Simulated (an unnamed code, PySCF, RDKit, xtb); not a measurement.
**C3H6F2O3S: ranking a sample of isomers**

Which of a sample of isomers of C3H6F2O3S is the most stable in the gas at 298.15 K, and what are its properties? The sample is small against all isomers, and the most stable one of this formula need not be in it.

The funnel: GFN2-xTB relaxations, single points with a density functional, relaxations at PBE0-D3(BJ)/def2-SVP, harmonic vibrations (at GFN2-xTB), and a last energy at a higher level. All values are calculated.

### 1 Candidates

Isomers were taken from a list of plausible structures; this is a sample, not all of them. That gives 6 candidates.

```csv
label,SMILES,spin
c286,CS(=O)(=O)OCC(F)F,singlet
c319,CS(=O)(=O)COC(F)F,singlet
c525,CS(=O)(=O)[C@H](F)OCF,singlet
c652,C[C@H](F)S(=O)(=O)OCF,singlet
c757,COS(=O)(=O)[C@H](F)CF,singlet
c821,O=S(=O)(O)C[C@H](F)CF,singlet
```

Candidates are built by distance geometry, with a force field where one applies, in up to four conformers (letters a to d).

### 2 First filter: tight binding

All 24 starts are relaxed the same way. One of them, c525b (taken from a list of plausible isomers, embedded by distance geometry and MMFF94), in full:

Input file start.xyz:

```xyz
15
c525b
C     -1.216166     0.110179    -1.004769
C      0.488056    -1.171975     0.755628
C     -0.192121    -1.428348     3.015740
F      0.592737    -2.054979    -0.265670
F      1.050734    -1.805305     3.303268
O      1.193484     1.009666    -0.536235
O     -0.565840     1.243317     1.224619
O     -0.428038    -1.776751     1.651651
S      0.071792     0.484176     0.173539
H     -1.563236     1.033494    -1.443686
H     -0.760242    -0.507781    -1.826987
H     -1.991402    -0.384721    -0.498967
H      1.542859    -1.142528     1.236077
H     -0.253460    -0.300860     3.134010
H     -0.922786    -1.902426     3.646778
```

On the command line:

```console
$ xtb start.xyz --gfn 2 --opt
```

Output, shortened:

```text
* xtb version 6.7.1
[...]
          :  # basis functions                  48          :
[...]
          :  # electrons                        56          :
[...]
          :  Hamiltonian                  GFN2-xTB          :
[...]
          :  net charge                          0          :
          :  unpaired electrons                  0          :
[...]
   *** convergence criteria satisfied after 12 iterations ***
[...]
   *** GEOMETRY OPTIMIZATION CONVERGED AFTER 15 ITERATIONS ***
[...]
   *** convergence criteria satisfied after 3 iterations ***
[...]
         ::                     SUMMARY                     ::
         :::::::::::::::::::::::::::::::::::::::::::::::::::::
         :: total energy             -34.359791301094 Eh    ::
         :: gradient norm              0.000770847145 Eh/a0 ::
         :: HOMO-LUMO gap              7.091555292467 eV    ::
         ::.................................................::
         :: SCC energy               -34.556494890806 Eh    ::
         :: -> isotropic ES            0.100502376564 Eh    ::
         :: -> anisotropic ES         -0.003685131103 Eh    ::
         :: -> anisotropic XC         -0.012112073106 Eh    ::
         :: -> dispersion             -0.011472601910 Eh    ::
         :: repulsion energy           0.196703589712 Eh    ::
         :: add. restraining           0.000000000000 Eh    ::
         :: total charge               0.000000000000 e     ::
         :::::::::::::::::::::::::::::::::::::::::::::::::::::
[...]
        28        2.0000           -0.4325966             -11.7716 (HOMO)
        29                         -0.1719867              -4.6800 (LUMO)
[...]
          | TOTAL ENERGY              -34.359791301094 Eh   |
          | GRADIENT NORM               0.000770847145 Eh/α |
          | HOMO-LUMO GAP               7.091555292467 eV   |
           -------------------------------------------------
[...]
```

### 3 The minima found

24 of the 24 relaxations converged; 2 ended on a minimum already found. 22 distinct structures remain:

```csv
label,start,SMILES after,spin,energy (kcal/mol)
c652c,drawn,C[C@H](F)S(=O)(=O)OCF,singlet,0.0
c652a,drawn,C[C@H](F)S(=O)(=O)OCF,singlet,0.1
c652d,drawn,C[C@H](F)S(=O)(=O)OCF,singlet,0.3
c286a,drawn,CS(=O)(=O)OCC(F)F,singlet,1.3
c821a,drawn,O=S(=O)(O)C[C@H](F)CF,singlet,1.9
c286b,drawn,CS(=O)(=O)OCC(F)F,singlet,2.2
c821b,drawn,O=S(=O)(O)C[C@H](F)CF,singlet,3.1
c286d,drawn,CS(=O)(=O)OCC(F)F,singlet,3.3
c821c,drawn,O=S(=O)(O)C[C@H](F)CF,singlet,3.9
c286c,drawn,CS(=O)(=O)OCC(F)F,singlet,4.8
c652b,drawn,C[C@H](F)S(=O)(=O)OCF,singlet,4.9
c821d,drawn,O=S(=O)(O)C[C@H](F)CF,singlet,5.1
c757b,drawn,COS(=O)(=O)[C@H](F)CF,singlet,8.7
c757d,drawn,COS(=O)(=O)[C@H](F)CF,singlet,11.1
c757c,drawn,COS(=O)(=O)[C@H](F)CF,singlet,11.3
c319d,drawn,CS(=O)(=O)COC(F)F,singlet,19.2
c319c,drawn,CS(=O)(=O)COC(F)F,singlet,19.3
c319a,drawn,CS(=O)(=O)COC(F)F,singlet,22.1
c525b,drawn,CS(=O)(=O)[C@H](F)OCF,singlet,23.5
c525c,drawn,CS(=O)(=O)[C@H](F)OCF,singlet,23.7
c525a,drawn,CS(=O)(=O)[C@H](F)OCF,singlet,24.7
c525d,drawn,CS(=O)(=O)[C@H](F)OCF,singlet,25.4
```

### 4 Screening with a density functional

A choice of the minima (the low ones first, few conformers of a pattern, up to a cap) and the lowest that fell apart get a single point at r2SCAN-D4/def2-SVP on the tight-binding geometry, and one at HF/STO-3G for comparison. The lowest singlets are also tried as triplets at the same geometry (label ending in t). Within 30 kcal/mol but not screened, among others: c652d, c286d, c821c, c286c, c652b, c821d, c757c, c319a, c525a, c525d. The first, c652c:

Input file input.yaml:

```yaml
basis:
  gaussian:
    orbitals: def2-SVP
crystal:
  periodic: [false, false, false]
  atoms:
    - symbol: C
      position_ang: [-1.078996, 0.204003, -2.254247]
    - symbol: C
      position_ang: [-0.008451, 0.680920, -1.314547]
    - symbol: C
      position_ang: [-0.758371, -1.684461, 0.997936]
    - symbol: F
      position_ang: [1.036972, -0.179289, -1.213268]
    - symbol: F
      position_ang: [-0.360930, -2.392679, -0.099893]
    - symbol: O
      position_ang: [0.318699, 0.906856, 1.351811]
    - symbol: O
      position_ang: [-1.736238, 1.815067, 0.336786]
    - symbol: O
      position_ang: [-1.500538, -0.596535, 0.600874]
    - symbol: S
      position_ang: [-0.720549, 0.821566, 0.380135]
    - symbol: H
      position_ang: [-1.338635, -0.826816, -2.023857]
    - symbol: H
      position_ang: [-0.744916, 0.259053, -3.288450]
    - symbol: H
      position_ang: [-1.953473, 0.833854, -2.115519]
    - symbol: H
      position_ang: [0.390896, 1.670901, -1.547570]
    - symbol: H
      position_ang: [-1.393147, -2.349816, 1.594911]
    - symbol: H
      position_ang: [0.145146, -1.372068, 1.537592]
hamiltonian:
  xc: {name: r2SCAN}
  dispersion: d4
scf:
  lower_state_search: "off"
```

On the command line:

```console
$ dft run input.yaml --threads 4 --pin off --max-ram 7830MiB --events-out events.jsonl --progress --plain --runs-dir runs
```

Output, shortened:

```text
Warning: RAYON_NUM_THREADS=4 ignored (pool sized by the plan → 4); use --threads N
Functional definition: r2SCAN
  name "r2SCAN"
[...]
1752 factors; their error is unknown
[...]
mean field -25594.23404960 eV, -940.5707529280 hartree, gradient 8.8e-6 eV, S^2 0.000000; 0 other end points of the search recorded, 0 dependent functions left out
reference -25594.23405841 eV, -940.5707532517 hartree; 41, 41 occupied and 119, 119 virtual orbitals, 1752 factors
Total energy: -25594.34316909 eV, -940.5747629953 hartree
Checks for a lower state left out: stability, starts, cluster_reference, orbital_swaps, neighbouring_geometries, increment
```

It took 2.8 s on 4 threads of Arm Neoverse V1, shared host; peak memory 0.23 GiB.

Relative energies in kcal/mol, each column from its lowest structure that stays in one piece:

```csv
label,SMILES,spin,GFN2-xTB,HF/STO-3G,r2SCAN-D4/def2-SVP
c319d,CS(=O)(=O)COC(F)F,singlet,19.2,0.0,0.0
c319c,CS(=O)(=O)COC(F)F,singlet,19.3,2.8,0.3
c286a,CS(=O)(=O)OCC(F)F,singlet,1.3,9.7,0.7
c286b,CS(=O)(=O)OCC(F)F,singlet,2.2,11.7,2.1
c821a,O=S(=O)(O)C[C@H](F)CF,singlet,1.9,26.7,3.0
c652c,C[C@H](F)S(=O)(=O)OCF,singlet,0.0,17.8,5.3
c821b,O=S(=O)(O)C[C@H](F)CF,singlet,3.1,25.5,5.8
c652a,C[C@H](F)S(=O)(=O)OCF,singlet,0.1,16.0,6.5
c525b,CS(=O)(=O)[C@H](F)OCF,singlet,23.5,7.6,10.2
c525c,CS(=O)(=O)[C@H](F)OCF,singlet,23.7,9.4,11.0
c757b,COS(=O)(=O)[C@H](F)CF,singlet,8.7,30.8,17.6
c757d,COS(=O)(=O)[C@H](F)CF,singlet,11.1,25.8,20.4
c319dt,CS(=O)(=O)COC(F)F,triplet,–,–,157.7
c286at,CS(=O)(=O)OCC(F)F,triplet,–,–,166.9
```

Measured from c319d, GFN2-xTB misplaces c757d by 29 kcal/mol against r2SCAN-D4/def2-SVP, so minima dropped on its energies alone could hide the lowest isomer.

### 5 Third filter: density-functional geometries

6 candidates are relaxed at PBE0-D3(BJ)/def2-SVP (chosen among the lowest in one piece, one conformer a pattern). The first, c319d:

Input file input.yaml:

```yaml
crystal:
  periodic: [false, false, false]
  atoms:
    - symbol: C
      position_ang: [-0.691348, 1.551468, -0.821428]
    - symbol: C
      position_ang: [0.110673, -0.350128, 1.154644]
    - symbol: C
      position_ang: [1.243416, -1.801722, -0.297177]
    - symbol: F
      position_ang: [1.695182, -2.707666, 0.605926]
    - symbol: F
      position_ang: [1.014465, -2.474199, -1.429239]
    - symbol: O
      position_ang: [1.851523, 1.095236, -0.225559]
    - symbol: O
      position_ang: [0.492350, 2.286249, 1.447668]
    - symbol: O
      position_ang: [0.045839, -1.281213, 0.109377]
    - symbol: S
      position_ang: [0.584346, 1.282418, 0.428267]
    - symbol: H
      position_ang: [-0.788775, 0.639124, -1.395138]
    - symbol: H
      position_ang: [-1.609949, 1.804744, -0.310099]
    - symbol: H
      position_ang: [-0.365554, 2.368158, -1.453445]
    - symbol: H
      position_ang: [0.834802, -0.619051, 1.925976]
    - symbol: H
      position_ang: [-0.887151, -0.261030, 1.577303]
    - symbol: H
      position_ang: [2.038169, -1.055965, -0.463732]
basis:
  gaussian:
    orbitals: def2-SVP
scf:
  lower_state_search: "off"
relax:
  f_tol: 0.006
hamiltonian:
  xc: pbe0
  dispersion: d3bj
```

On the command line:

```console
$ dft run input.yaml --threads 4 --pin off --max-ram 7830MiB --events-out events.jsonl --progress --plain --runs-dir runs
```

Output:

```text
Warning: RAYON_NUM_THREADS=4 ignored (pool sized by the plan → 4); use --threads N
The last accepted step is kept in runs//last_step.txt (removed where the run ends without a failure and the disk answers)
Functional definition: PBE0
  name "PBE0"
  parameter a = 0.25
  parameter kappa = 0.804
  parameter beta = 0.06672455060314922
  exchange = (1 - a)*pbe_x(kappa = kappa, mu = beta*pi^2/3) + a*exact_x
  correlation = pbe_c(beta = beta)
these checks for a lower state are left out or cut short: stability, starts, cluster_reference, orbital_swaps, neighbouring_geometries, increment
1698 factors; integrals over basis functions are off by at most 4.9e-4 eV
mean field evaluation 1: about -25571.9740 eV, gradient 8.0e1 eV
mean field evaluation 2: about -25557.7974 eV, gradient 1.2e2 eV
mean field evaluation 4: about -25583.0811 eV, gradient 4.5e0 eV
mean field evaluation 8: about -25583.2085 eV, gradient 1.0e-1 eV
mean field evaluation 16: about -25583.2086 eV, gradient 3.4e-5 eV
mean field -25583.20855824 eV, -940.1655735936 hartree, gradient 3.1e-6 eV, S^2 0.000000; 0 other end points of the search recorded, 0 dependent functions left out
the calculation of the forces begins
reference -25583.20858177 eV, -940.1655744585 hartree; 41, 41 occupied and 119, 119 virtual orbitals, 1698 factors
relax step   1: F+E_penalty+E_count = -25583.54602593 eV  Δ(F+E_penalty+E_count) = +0.000e0 eV  max|allowed force component| = 1.346e0 eV/Å  Δτ_max = 0.0000 Å  (17 SCF iters, accepted)
these checks for a lower state are left out or cut short: stability, starts, cluster_reference, orbital_swaps, neighbouring_geometries, increment
1698 factors; integrals over basis functions are off by at most 4.4e-4 eV
mean field -25583.31900779 eV, -940.1696325397 hartree, gradient 1.3e-6 eV, S^2 0.000000; 0 other end points of the search recorded, 0 dependent functions left out
the calculation of the forces begins
reference -25583.31903134 eV, -940.1696334053 hartree; 41, 41 occupied and 119, 119 virtual orbitals, 1698 factors
relax step   2: F+E_penalty+E_count = -25583.65406325 eV  Δ(F+E_penalty+E_count) = -1.080e-1 eV  max|allowed force component| = 6.400e-1 eV/Å  Δτ_max = 0.0851 Å  (20 SCF iters, accepted)
these checks for a lower state are left out or cut short: stability, starts, cluster_reference, orbital_swaps, neighbouring_geometries, increment
1698 factors; integrals over basis functions are off by at most 4.3e-4 eV
mean field evaluation 32: about -25583.3525 eV, gradient 2.8e-4 eV
mean field -25583.35248936 eV, -940.1708629650 hartree, gradient 2.9e-6 eV, S^2 0.000000; 0 other end points of the search recorded, 0 dependent functions left out
the calculation of the forces begins
reference -25583.35251304 eV, -940.1708638351 hartree; 41, 41 occupied and 119, 119 virtual orbitals, 1698 factors
relax step   3: F+E_penalty+E_count = -25583.68650216 eV  Δ(F+E_penalty+E_count) = -3.244e-2 eV  max|allowed force component| = 1.971e-1 eV/Å  Δτ_max = 0.0590 Å  (21 SCF iters, accepted)
[... from here on, the SCF cycles and remarks between the steps are left out ...]
relax step   4: F+E_penalty+E_count = -25583.62967566 eV  Δ(F+E_penalty+E_count) = +5.683e-2 eV  max|allowed force component| = 9.656e-1 eV/Å  Δτ_max = 0.1385 Å  (20 SCF iters, rejected (line search))
relax step   5: F+E_penalty+E_count = -25583.69662741 eV  Δ(F+E_penalty+E_count) = -1.013e-2 eV  max|allowed force component| = 5.764e-2 eV/Å  Δτ_max = 0.0675 Å  (20 SCF iters, accepted)
relax step   6: F+E_penalty+E_count = -25583.69732930 eV  Δ(F+E_penalty+E_count) = -7.019e-4 eV  max|allowed force component| = 3.399e-2 eV/Å  Δτ_max = 0.0112 Å  (22 SCF iters, accepted)
relax step   7: F+E_penalty+E_count = -25583.69792926 eV  Δ(F+E_penalty+E_count) = -6.000e-4 eV  max|allowed force component| = 1.885e-2 eV/Å  Δτ_max = 0.0235 Å  (21 SCF iters, accepted)
relax step   8: F+E_penalty+E_count = -25583.69833762 eV  Δ(F+E_penalty+E_count) = -4.084e-4 eV  max|allowed force component| = 2.872e-2 eV/Å  Δτ_max = 0.0367 Å  (21 SCF iters, accepted)
relax step   9: F+E_penalty+E_count = -25583.69847195 eV  Δ(F+E_penalty+E_count) = -1.343e-4 eV  max|allowed force component| = 2.443e-2 eV/Å  Δτ_max = 0.0192 Å  (21 SCF iters, accepted)
relax step  10: F+E_penalty+E_count = -25583.69855638 eV  Δ(F+E_penalty+E_count) = -8.443e-5 eV  max|allowed force component| = 1.098e-2 eV/Å  Δτ_max = 0.0117 Å  (22 SCF iters, accepted)
these checks for a lower state are left out or cut short: stability, starts, cluster_reference, orbital_swaps, neighbouring_geometries, increment
1698 factors; integrals over basis functions are off by at most 4.2e-4 eV
mean field -25583.36528097 eV, -940.1713330477 hartree, gradient 1.6e-6 eV, S^2 0.000000; 0 other end points of the search recorded, 0 dependent functions left out
the calculation of the forces begins
reference -25583.36530470 eV, -940.1713339200 hartree; 41, 41 occupied and 119, 119 virtual orbitals, 1698 factors
relax step  11: F+E_penalty+E_count = -25583.69859668 eV  Δ(F+E_penalty+E_count) = -4.030e-5 eV  max|allowed force component| = 4.540e-3 eV/Å  Δτ_max = 0.0061 Å  (14 SCF iters, accepted)
Total energy: -25583.69862042 eV, -940.1835830467 hartree
Atom 0 at    -0.718508     1.629262    -0.790257 Å, force    -0.002701     0.002021     0.000167 eV/Å
Atom 1 at     0.123943    -0.349648     1.049307 Å, force    -0.000453     0.003605     0.003550 eV/Å
Atom 2 at     1.282432    -1.908196    -0.265664 Å, force    -0.000982     0.002931    -0.000065 eV/Å
Atom 3 at     1.674803    -2.686717     0.759673 Å, force    -0.000202     0.000263     0.000520 eV/Å
Atom 4 at     1.045725    -2.682172    -1.316141 Å, force    -0.002104    -0.000466    -0.000055 eV/Å
Atom 5 at     1.817964     1.132659    -0.339183 Å, force    -0.000740     0.001389     0.003757 eV/Å
Atom 6 at     0.452577     2.223753     1.513024 Å, force    -0.001353    -0.001087    -0.002613 eV/Å
Atom 7 at     0.082352    -1.309411     0.048306 Å, force     0.003933    -0.004417    -0.001840 eV/Å
Atom 8 at     0.562894     1.290181     0.398434 Å, force     0.004272    -0.004058    -0.004540 eV/Å
Atom 9 at    -0.757025     0.802525    -1.510783 Å, force     0.000509     0.000989     0.002329 eV/Å
Atom 10 at    -1.673349     1.764147    -0.267268 Å, force     0.000464     0.000428    -0.000490 eV/Å
Atom 11 at    -0.412869     2.560523    -1.285890 Å, force     0.000251    -0.001318     0.000436 eV/Å
Atom 12 at     0.877495    -0.544661     1.831147 Å, force     0.000420    -0.001119    -0.000828 eV/Å
Atom 13 at    -0.867454    -0.268378     1.515734 Å, force    -0.000975    -0.000239    -0.000479 eV/Å
Atom 14 at     2.077009    -1.177444    -0.487094 Å, force    -0.000340     0.001078     0.000152 eV/Å
Dipole moment:    -0.575368     0.007732    -0.127363 e Å
Checks for a lower state left out: stability, starts, cluster_reference, orbital_swaps, neighbouring_geometries, increment
```

It took 35 s on 4 threads of Arm Neoverse V1, shared host; peak memory 0.46 GiB.

Energy change by step (eV): 0.0000, -0.1080, -0.1405, -0.0837, -0.1506, -0.1513, -0.1519, -0.1523, -0.1524, -0.1525, -0.1526.

After the run. Bond lengths: C3–F4 1.346 Å, C3–F5 1.326 Å, C2–O8 1.387 Å, C3–O8 1.377 Å, C1–S9 1.780 Å, C2–S9 1.818 Å, O6–S9 1.464 Å, O7–S9 1.458 Å, C1–H10 1.097 Å, C1–H11 1.097 Å, C1–H12 1.098 Å, C2–H13 1.103 Å, C2–H14 1.099 Å, C3–H15 1.102 Å. Some angles: F4–C3–F5 108.5°, F4–C3–O8 109.4°, F5–C3–O8 106.2°, C2–O8–C3 116.0°, O8–C2–S9 111.9°, C1–S9–C2 103.7°, C1–S9–O6 107.5°, C1–S9–O7 109.5°, C2–S9–O6 106.9°, C2–S9–O7 106.6°.

[end of part 1 of 3]
